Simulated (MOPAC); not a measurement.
# C2H2F2OTi (SMILES C#[C][Ti]([OH])([F])[F]) at PM6-DH+

Aim: the adiabatic ionisation energy of C2H2F2OTi at PM6-DH+, from 2 runs. 

The results are computed with MOPAC 23.2.5.

12 further runs of the same task are left out: 12 set aside as unsound or not needed.

## (1) The molecule

C2H2F2OTi has 8 atoms, charge 0, and is taken as a singlet. As SMILES, `C#[C][Ti]([OH])([F])[F]`. All atoms were displaced at random from a relaxed shape. The run starts from this shape.

Bond lengths: C1–C2 1.234 Å, C2–Ti3 2.022 Å, Ti3–O4 1.779 Å, Ti3–F5 1.728 Å, Ti3–F6 1.743 Å, C1–H7 1.074 Å, O4–H8 0.951 Å. Angles: C1–C2–Ti3 177.4°, C2–Ti3–O4 105.9°, C2–Ti3–F5 109.6°, C2–Ti3–F6 106.8°, O4–Ti3–F5 110.5°, O4–Ti3–F6 111.0°, F5–Ti3–F6 112.7°, C2–C1–H7 178.3°, Ti3–O4–H8 139.5°.

## (2) A structure relaxation at PM6-DH+

Contents of calc.mop:

```
PM6-DH+ MULLIK CYCLES=300 DISP PRECISE GNORM=0.02 THREADS=1 AUX(PRECISION=6)
C2H2F2OTi

C      1.393202    -1.353500    -1.375813
C      0.779818    -0.556095    -0.661563
Ti    -0.196440     0.817743     0.454866
O     -1.857664     0.207601     0.636038
F     -0.197352     2.337523    -0.367191
F      0.616412     0.886138     1.995662
H      1.933639    -2.065514    -1.971140
H     -2.372887    -0.320870     1.236311
```

On the command line:

```sh
$ mopac calc.mop
```

calc.out:

```text
MOPAC v23.2.5
PM6-DH+ CALCULATION RESULTS

 *  PM6-DH+    - CORRECT DISPERSION AND HYDROGEN BOND TERMS USING PM6-DH+
 *  PRECISE    - TIGHTER CRITERIA TO BE USED
 *  THREADS=1  - MULTI-THREADING NOT USED
 *  CYCLES=    - DO A MAXIMUM OF 300 STEPS
 *  GNORM      - EXIT WHEN GRADIENT NORM DROPS BELOW 0.020
 *  AUX        - OUTPUT AUXILIARY INFORMATION
 *  DISP       - PRINT DISPERSION AND HYDROGEN BOND ENERGIES
 *  MULLIK     - THE MULLIKEN ANALYSIS TO BE PERFORMED
PM6-DH+ MULLIK CYCLES=300 DISP PRECISE GNORM=0.02 THREADS=1 AUX(PRECISION=6)
 C2H2F2OTi

   ATOM   CHEMICAL          X               Y               Z
  NUMBER   SYMBOL      (ANGSTROMS)     (ANGSTROMS)     (ANGSTROMS)

     1       C          1.39320200  *  -1.35350000  *  -1.37581300  *
     2       C          0.77981800  *  -0.55609500  *  -0.66156300  *
     3      Ti         -0.19644000  *   0.81774300  *   0.45486600  *
     4       O         -1.85766400  *   0.20760100  *   0.63603800  *
     5       F         -0.19735200  *   2.33752300  *  -0.36719100  *
     6       F          0.61641200  *   0.88613800  *   1.99566200  *
     7       H          1.93363900  *  -2.06551400  *  -1.97114000  *
     8       H         -2.37288700  *  -0.32087000  *   1.23631100  *

          CARTESIAN COORDINATES

    NO.       ATOM           X           Y           Z

     1         C          1.3932     -1.3535     -1.3758
     2         C          0.7798     -0.5561     -0.6616
     3        Ti         -0.1964      0.8177      0.4549
     4         O         -1.8577      0.2076      0.6360
     5         F         -0.1974      2.3375     -0.3672
     6         F          0.6164      0.8861      1.9957
     7         H          1.9336     -2.0655     -1.9711
     8         H         -2.3729     -0.3209      1.2363

 "Third-Generation Hydrogen-Bonding Corrections for Semiempirical QM Methods and Force Fields"

           Empirical Formula: C2 H2 O Ti F2  =     8 atoms

      MOLECULAR POINT GROUP   :   C1

      RHF CALCULATION, NO. OF DOUBLY OCCUPIED LEVELS = 17

          Geometry optimization using EF

          *********************************************
          *                                           *
          *                 WARNING                   *
          *                                           *
          *********************************************

          Dispersion parameters missing for Titanium

          *********************************************
          *                                           *
          *              END OF WARNING               *
          *                                           *
          *********************************************

          DIAGONAL MATRIX USED AS START HESSIAN

 CYCLE:     1 TIME:   0.000 TIME LEFT:  2.00D  GRAD.:   104.432 HEAT: -196.1482
 CYCLE:     2 TIME:   0.000 TIME LEFT:  2.00D  GRAD.:    44.981 HEAT: -202.3485
 CYCLE:     3 TIME:   0.008 TIME LEFT:  2.00D  GRAD.:   125.552 HEAT: -202.7360
 CYCLE:     4 TIME:   0.000 TIME LEFT:  2.00D  GRAD.:    34.894 HEAT: -204.0670
 CYCLE:     5 TIME:   0.000 TIME LEFT:  2.00D  GRAD.:    30.621 HEAT: -205.2434
 CYCLE:     6 TIME:   0.008 TIME LEFT:  2.00D  GRAD.:    23.837 HEAT: -207.1143
 CYCLE:     7 TIME:   0.000 TIME LEFT:  2.00D  GRAD.:    33.244 HEAT: -208.3816
 CYCLE:     8 TIME:   0.000 TIME LEFT:  2.00D  GRAD.:    29.129 HEAT: -208.6347
 CYCLE:     9 TIME:   0.000 TIME LEFT:  2.00D  GRAD.:    14.836 HEAT: -209.0145
 CYCLE:    10 TIME:   0.000 TIME LEFT:  2.00D  GRAD.:    15.282 HEAT: -209.1197
 CYCLE:    11 TIME:   0.008 TIME LEFT:  2.00D  GRAD.:     9.250 HEAT: -209.3659
 CYCLE:    12 TIME:   0.000 TIME LEFT:  2.00D  GRAD.:     7.488 HEAT: -209.7444
 CYCLE:    13 TIME:   0.000 TIME LEFT:  2.00D  GRAD.:     7.223 HEAT: -209.8402
 CYCLE:    14 TIME:   0.000 TIME LEFT:  2.00D  GRAD.:     4.640 HEAT: -209.8836
 CYCLE:    15 TIME:   0.000 TIME LEFT:  2.00D  GRAD.:     5.458 HEAT: -209.9289
 CYCLE:    16 TIME:   0.008 TIME LEFT:  2.00D  GRAD.:     8.493 HEAT: -210.0271
 CYCLE:    17 TIME:   0.000 TIME LEFT:  2.00D  GRAD.:     7.803 HEAT: -210.0889
 CYCLE:    18 TIME:   0.000 TIME LEFT:  2.00D  GRAD.:     4.965 HEAT: -210.1559
 CYCLE:    19 TIME:   0.000 TIME LEFT:  2.00D  GRAD.:     3.309 HEAT: -210.1777
 CYCLE:    20 TIME:   0.000 TIME LEFT:  2.00D  GRAD.:     2.437 HEAT: -210.2007
 CYCLE:    21 TIME:   0.008 TIME LEFT:  2.00D  GRAD.:     1.579 HEAT: -210.2076
 CYCLE:    22 TIME:   0.000 TIME LEFT:  2.00D  GRAD.:     1.672 HEAT: -210.2180
 CYCLE:    23 TIME:   0.000 TIME LEFT:  2.00D  GRAD.:     1.970 HEAT: -210.2247
 CYCLE:    24 TIME:   0.000 TIME LEFT:  2.00D  GRAD.:     2.695 HEAT: -210.2389
 CYCLE:    25 TIME:   0.000 TIME LEFT:  2.00D  GRAD.:     1.828 HEAT: -210.2433
 CYCLE:    26 TIME:   0.008 TIME LEFT:  2.00D  GRAD.:     2.440 HEAT: -210.2523
 CYCLE:    27 TIME:   0.000 TIME LEFT:  2.00D  GRAD.:     2.867 HEAT: -210.2580
 CYCLE:    28 TIME:   0.000 TIME LEFT:  2.00D  GRAD.:     5.676 HEAT: -210.2823
 CYCLE:    29 TIME:   0.000 TIME LEFT:  2.00D  GRAD.:     3.630 HEAT: -210.2873
 CYCLE:    30 TIME:   0.000 TIME LEFT:  2.00D  GRAD.:     1.510 HEAT: -210.2933
 CYCLE:    31 TIME:   0.008 TIME LEFT:  2.00D  GRAD.:     1.219 HEAT: -210.2969
 CYCLE:    32 TIME:   0.000 TIME LEFT:  2.00D  GRAD.:     1.507 HEAT: -210.3023
 CYCLE:    33 TIME:   0.000 TIME LEFT:  2.00D  GRAD.:     1.785 HEAT: -210.3094
 CYCLE:    34 TIME:   0.000 TIME LEFT:  2.00D  GRAD.:     1.817 HEAT: -210.3169
 CYCLE:    35 TIME:   0.008 TIME LEFT:  2.00D  GRAD.:     1.881 HEAT: -210.3245
 CYCLE:    36 TIME:   0.000 TIME LEFT:  2.00D  GRAD.:     2.168 HEAT: -210.3329
 CYCLE:    37 TIME:   0.000 TIME LEFT:  2.00D  GRAD.:     1.709 HEAT: -210.3371
 CYCLE:    38 TIME:   0.000 TIME LEFT:  2.00D  GRAD.:     0.820 HEAT: -210.3403
 CYCLE:    39 TIME:   0.000 TIME LEFT:  2.00D  GRAD.:     0.935 HEAT: -210.3410
 CYCLE:    40 TIME:   0.008 TIME LEFT:  2.00D  GRAD.:     0.430 HEAT: -210.3417
 CYCLE:    41 TIME:   0.000 TIME LEFT:  2.00D  GRAD.:     0.454 HEAT: -210.3423
 CYCLE:    42 TIME:   0.000 TIME LEFT:  2.00D  GRAD.:     1.192 HEAT: -210.3429
 CYCLE:    43 TIME:   0.000 TIME LEFT:  2.00D  GRAD.:     0.835 HEAT: -210.3434
 CYCLE:    44 TIME:   0.000 TIME LEFT:  2.00D  GRAD.:     1.021 HEAT: -210.3437
 CYCLE:    45 TIME:   0.008 TIME LEFT:  2.00D  GRAD.:     1.104 HEAT: -210.3437
 CYCLE:    46 TIME:   0.000 TIME LEFT:  2.00D  GRAD.:     0.114 HEAT: -210.3438
 CYCLE:    47 TIME:   0.000 TIME LEFT:  2.00D  GRAD.:     0.081 HEAT: -210.3439
 CYCLE:    48 TIME:   0.000 TIME LEFT:  2.00D  GRAD.:     0.435 HEAT: -210.3440
 CYCLE:    49 TIME:   0.000 TIME LEFT:  2.00D  GRAD.:     0.618 HEAT: -210.3441
 CYCLE:    50 TIME:   0.008 TIME LEFT:  2.00D  GRAD.:     0.272 HEAT: -210.3441
 CYCLE:    51 TIME:   0.000 TIME LEFT:  2.00D  GRAD.:     0.236 HEAT: -210.3444
 CYCLE:    52 TIME:   0.000 TIME LEFT:  2.00D  GRAD.:     0.128 HEAT: -210.3443
 CYCLE:    53 TIME:   0.000 TIME LEFT:  2.00D  GRAD.:     0.044 HEAT: -210.3444
 CYCLE:    54 TIME:   0.008 TIME LEFT:  2.00D  GRAD.:     0.184 HEAT: -210.3433
 CYCLE:    55 TIME:   0.000 TIME LEFT:  2.00D  GRAD.:     0.083 HEAT: -210.3444
 CYCLE:    56 TIME:   0.000 TIME LEFT:  2.00D  GRAD.:     0.020 HEAT: -210.3444

     GRADIENT =  0.01980 IS LESS THAN CUTOFF =  0.02000

 -------------------------------------------------------------------------------
 PM6-DH+ MULLIK CYCLES=300 DISP PRECISE GNORM=0.02 THREADS=1 AUX(PRECISION=6)
 C2H2F2OTi

     GEOMETRY OPTIMISED USING EIGENVECTOR FOLLOWING (EF).
     SCF FIELD WAS ACHIEVED

                              PM6-DH+ CALCULATION

          FINAL HEAT OF FORMATION =       -210.34439 KCAL/MOL =    -880.08093 KJ/MOL

          TOTAL ENERGY            =     -36377.09034 KCAL/MOL = ELECTRONIC ENERGY + CORE-CORE REPULSION
          ENERGY OF ATOMS         =      36164.24932 KCAL/MOL
                              SUM =       -212.84102 KCAL/MOL
          DISPERSION ENERGY       =         -0.47204 KCAL/MOL
                              SUM =       -213.31306 KCAL/MOL = FINAL HEAT OF FORMATION

     *    WARNING - An energy term is incorrect or missing!

     *    FINAL HEAT OF FORMATION     =   -210.34439 KCAL/MOL
     *    SUM OF CONTRIBUTIONS TO HoF =   -213.31306 KCAL/MOL
     *                     DIFFERENCE =      2.96867 KCAL/MOL

          TOTAL ENERGY            =      -1577.45994 EV
          ELECTRONIC ENERGY       =      -3863.82580 EV
          CORE-CORE REPULSION     =       2286.36586 EV
          COSMO AREA              =        133.91 SQUARE ANGSTROMS
          COSMO VOLUME            =        123.27 CUBIC ANGSTROMS

          GRADIENT NORM           =          0.01980          =       0.00700 PER ATOM
          IONIZATION POTENTIAL    =         10.727109 EV
          HOMO LUMO ENERGIES (EV) =        -10.727 -1.916
          NO. OF FILLED LEVELS    =         17
          MOLECULAR WEIGHT        =        127.9340         POINT GROUP:  Cs

          MOLECULAR DIMENSIONS (Angstroms)

            Atom       Atom       Distance
            H     8    H     7     6.05480
            H     8    F     6     3.11280
            F     5    F     6     2.55930

          SCF CALCULATIONS        =         60

          WALL-CLOCK TIME         =      0.102 SECONDS
          COMPUTATION TIME        =      0.100 SECONDS

   ATOM   CHEMICAL          X               Y               Z
  NUMBER   SYMBOL      (ANGSTROMS)     (ANGSTROMS)     (ANGSTROMS)

     1       C          1.50190752  *  -1.33875496  *  -1.41499790  *
     2       C          0.78167809  *  -0.55120065  *  -0.67940608  *
     3      Ti         -0.20604498  *   0.70304078  *   0.43044026  *
     4       O         -1.89491444  *   0.25733206  *   0.80610550  *
     5       F         -0.22629814  *   2.31511787  *  -0.37727131  *
     6       F          0.66803279  *   0.92340770  *   1.99217429  *
     7       H          2.07402333  *  -1.96692024  *  -2.00078649  *
     8       H         -2.77876815  *   0.04079895  *   1.01252982  *

                             CARTESIAN COORDINATES

   1    C        1.501907519    -1.338754965    -1.414997897
   2    C        0.781678090    -0.551200652    -0.679406084
   3   Ti       -0.206044977     0.703040776     0.430440260
   4    O       -1.894914445     0.257332058     0.806105502
   5    F       -0.226298140     2.315117865    -0.377271311
   6    F        0.668032786     0.923407704     1.992174290
   7    H        2.074023329    -1.966920239    -2.000786485
   8    H       -2.778768154     0.040798949     1.012529817

           Empirical Formula: C2 H2 O Ti F2  =     8 atoms

      MOLECULAR POINT GROUP   :   Cs

                  EIGENVALUES
 -39.94697 -39.04538 -30.63193 -25.13197 -19.17095 -18.59330 -15.87768 -15.74263
 -15.37575 -15.32859 -14.64948 -14.23797 -14.18726 -13.62273 -12.60816 -10.74084
 -10.72711  -1.91634  -1.35584  -1.27268  -0.24539  -0.22508   0.03202   1.83316
   1.95113   4.09432   5.14289   5.44662   5.55548   5.99945   7.02690

              NET ATOMIC CHARGES AND DIPOLE CONTRIBUTIONS

  ATOM NO.   TYPE          CHARGE      No. of ELECS.   s-Pop       p-Pop       d-Pop
    1          C          -0.132732        4.1327     1.20074     2.93199
    2          C          -0.344290        4.3443     1.33171     3.01258
    3         Ti           1.238945        2.7611     0.01622     0.63537     2.10946
    4          O          -0.492285        6.4923     1.62744     4.86484
    5          F          -0.396904        7.3969     1.93255     5.46436
    6          F          -0.396896        7.3969     1.93255     5.46435
    7          H           0.171307        0.8287     0.82869
    8          H           0.352856        0.6471     0.64714
 DIPOLE           X         Y         Z       TOTAL
 POINT-CHG.    -2.841    -2.383    -0.328     3.722
 HYBRID         0.613    -0.232    -0.368     0.751
 SUM           -2.228    -2.615    -0.696     3.505

          ATOMIC ORBITAL ELECTRON POPULATIONS

     Atom    s        px        py        pz      x^2-y^2     xz        z^2       yz        xy
    1  C   1.20074   0.97801   0.97995   0.97403
    2  C   1.33171   0.99888   1.01148   1.00222
    3 Ti   0.01622   0.22578   0.21184   0.19776   0.39140   0.44989   0.37905   0.43451   0.45461
    4  O   1.62744   1.43709   1.70768   1.72008
    5  F   1.93255   1.82660   1.83498   1.80278
    6  F   1.93255   1.81461   1.81053   1.83921
    7  H   0.82869
    8  H   0.64714

           MULLIKEN POPULATION ANALYSIS

        MULLIKEN POPULATIONS AND CHARGES

      NO.  ATOM   POPULATION      CHARGE
        1    C     4.222759     -0.222759
        2    C     4.495279     -0.495279
        3   Ti     2.426199      1.573801
        4    O     6.584465     -0.584465
        5    F     7.433441     -0.433441
        6    F     7.433434     -0.433434
        7    H     0.778336      0.221664
        8    H     0.626086      0.373914

 *                    *
 * JOB ENDED NORMALLY *
 *                    *

 TOTAL JOB TIME:             0.10 SECONDS

 == MOPAC DONE ==
```

Run time: 0.12 s. Hardware: 1 thread of Intel Xeon 6975P-C (Granite Rapids), shared host.

The path in brief:

```tsv
step	energy from the first frame kept (eV)	largest force (eV/Å)
0	0.0000	2.6275
3	-0.3434	1.0157
6	-0.5305	1.1668
9	-0.5625	0.3073
12	-0.5937	0.1515
15	-0.6018	0.2713
18	-0.6084	0.0884
21	-0.6101	0.0436
24	-0.6112	0.0530
27	-0.6129	0.1688
30	-0.6135	0.0243
33	-0.6144	0.0467
36	-0.6153	0.0497
39	-0.6155	0.0121
42	-0.6156	0.0273
45	-0.6156	0.0030
48	-0.6156	0.0202
51	-0.6156	0.0041
54	-0.6156	0.0027
55	-0.6156	0.0006
```

After the run. Bond lengths: C1–C2 1.296 Å, C2–Ti3 1.944 Å, Ti3–O4 1.787 Å, Ti3–F5 1.803 Å, Ti3–F6 1.803 Å, C1–H7 1.032 Å, O4–H8 0.933 Å. Angles: C1–C2–Ti3 176.5°, C2–Ti3–O4 116.1°, C2–Ti3–F5 109.1°, C2–Ti3–F6 109.1°, O4–Ti3–F5 107.9°, O4–Ti3–F6 107.9°, F5–Ti3–F6 106.5°, C2–C1–H7 179.9°, Ti3–O4–H8 178.8°.

## (3) The doublet cation: a geometry optimisation at PM6-DH+

Contents of input.mop:

```
PM6-DH+ CYCLES=300 DOUBLET CHARGE=1 GNORM=0.05 DISP AUX(PRECISION=6) T=10M THREADS=1
C2H2F2OTi optimise

C      1.501908 +1    -1.338755 +1    -1.414998 +1
C      0.781678 +1    -0.551201 +1    -0.679406 +1
Ti    -0.206045 +1     0.703041 +1     0.430440 +1
O     -1.894914 +1     0.257332 +1     0.806106 +1
F     -0.226298 +1     2.315118 +1    -0.377271 +1
F      0.668033 +1     0.923408 +1     1.992174 +1
H      2.074023 +1    -1.966920 +1    -2.000786 +1
H     -2.778768 +1     0.040799 +1     1.012530 +1
```

On the command line:

```sh
$ mopac input.mop
```

input.out (excerpt; [...] marks lines left out):

```text
MOPAC v23.2.5
PM6-DH+ CALCULATION RESULTS
[...]
 *  GNORM      - EXIT WHEN GRADIENT NORM DROPS BELOW 0.050
[...]
           Empirical Formula: C2 H2 O Ti F2  =     8 atoms
      MOLECULAR POINT GROUP   :   Cs
[...]
          *                 WARNING                   *
          *                                           *
[...]
 CYCLE:     1 TIME:   0.000 TIME LEFT: 10.00M  GRAD.:   172.594 HEAT:  24.30024
[...]
 CYCLE:    54 TIME:   0.008 TIME LEFT: 10.00M  GRAD.:     0.038 HEAT:  12.83225
[...]
     SCF FIELD WAS ACHIEVED
[...]
     *    WARNING - An energy term is incorrect or missing!
     *    FINAL HEAT OF FORMATION     =     12.83225 KCAL/MOL
     *    SUM OF CONTRIBUTIONS TO HoF =     12.34395 KCAL/MOL
     *                     DIFFERENCE =      0.48830 KCAL/MOL
          TOTAL ENERGY            =      -1567.67305 EV
          ELECTRONIC ENERGY       =      -3834.65112 EV
          CORE-CORE REPULSION     =       2266.97807 EV
          COSMO AREA              =        135.99 SQUARE ANGSTROMS
          COSMO VOLUME            =        125.92 CUBIC ANGSTROMS
          GRADIENT NORM           =          0.03772          =       0.01333 PER ATOM
          IONIZATION POTENTIAL    =         16.604399 EV
          ALPHA SOMO LUMO (EV)    =        -16.965 -6.773
          BETA  SOMO LUMO (EV)    =        -16.604 -8.634
          NO. OF ALPHA ELECTRONS  =         17
[...]
              NET ATOMIC CHARGES AND DIPOLE CONTRIBUTIONS
  ATOM NO.   TYPE          CHARGE      No. of ELECS.   s-Pop       p-Pop       d-Pop
    1          C           0.048137        3.9519     1.26200     2.68986
    2          C           0.056254        3.9437     1.47352     2.47023
    3         Ti           1.457093        2.5429     0.01266     0.57527     1.95498
    4          O          -0.468640        6.4686     1.63536     4.83328
    5          F          -0.357860        7.3579     1.92909     5.42877
    6          F          -0.357685        7.3577     1.92909     5.42859
    7          H           0.236396        0.7636     0.76360
    8          H           0.386306        0.6137     0.61369
 DIPOLE           X         Y         Z       TOTAL
 POINT-CHG.    -1.024    -5.629    -2.922     6.424
 HYBRID         0.774    -0.308    -0.475     0.959
 SUM           -0.250    -5.937    -3.396     6.845
[...]
                    (S**2)  =    0.752818
[...]
 * JOB ENDED NORMALLY *
[...]
```

Wall time 0.14 s (1 thread of Intel Xeon 6975P-C (Granite Rapids), shared host).

The path in brief:

```tsv
step	energy from the first frame kept (eV)	largest force (eV/Å)
0	0.0000	4.9621
3	-0.2768	2.0833
6	-0.4441	1.0322
9	-0.4733	0.2755
12	-0.4900	0.2137
15	-0.4959	0.0424
18	-0.4965	0.0292
21	-0.4970	0.0196
24	-0.4971	0.0096
27	-0.4972	0.0100
30	-0.4972	0.0039
33	-0.4972	0.0027
36	-0.4972	0.0022
39	-0.4973	0.0047
42	-0.4973	0.0025
45	-0.4973	0.0024
48	-0.4973	0.0031
51	-0.4973	0.0013
53	-0.4973	0.0010
```

After the run. Bond lengths: C1–C2 1.315 Å, C2–Ti3 2.149 Å, Ti3–O4 1.765 Å, Ti3–F5 1.779 Å, Ti3–F6 1.779 Å, C1–H7 1.055 Å, O4–H8 0.960 Å. Angles: C1–C2–Ti3 175.8°, C2–Ti3–O4 106.0°, C2–Ti3–F5 97.0°, C2–Ti3–F6 97.1°, O4–Ti3–F5 118.1°, O4–Ti3–F6 118.1°, F5–Ti3–F6 114.8°, C2–C1–H7 179.4°, Ti3–O4–H8 177.3°.

## (4) Summary of results

Level: PM6-DH+.

| quantity | value |
| --- | --- |
| run 1, PM6-DH+: total energy at the end | -57.97058 Eh |
| run 1, PM6-DH+: dipole moment | 3.51 D |
| run 1, PM6-DH+: HOMO energy | -10.73 eV |
| run 1, PM6-DH+: LUMO energy | -1.92 eV |
| run 1, PM6-DH+: HOMO–LUMO gap | 8.81 eV |
| run 1, PM6-DH+: dispersion energy | -1.98 kJ/mol |
| run 1, PM6-DH+: heat of formation | -210.3 kcal/mol |
| doublet cation: total energy at the end | -57.61092 Eh |
| doublet cation: HOMO energy (over α and β) | -16.60 eV |
| doublet cation: LUMO energy (over α and β) | -8.63 eV |
| doublet cation: dispersion energy | -2.12 kJ/mol |
| doublet cation: heat of formation | 12.8 kcal/mol |
| doublet cation: ⟨S²⟩ | 0.753 |
| adiabatic ionisation energy (to the doublet cation, no zero-point term) | 9.678 eV |

What this shows: The adiabatic ionisation energy (to the doublet cation, no zero-point term) is 9.68 eV (223 kcal/mol). The optimisation (run 1, PM6-DH+) took 55 steps and changed the energy by -0.616 eV. Mulliken charges (run 1, PM6-DH+) run from -0.58 on O4 to +1.57 on Ti3. The optimisation (doublet cation) took 53 steps and changed the energy by -0.497 eV.
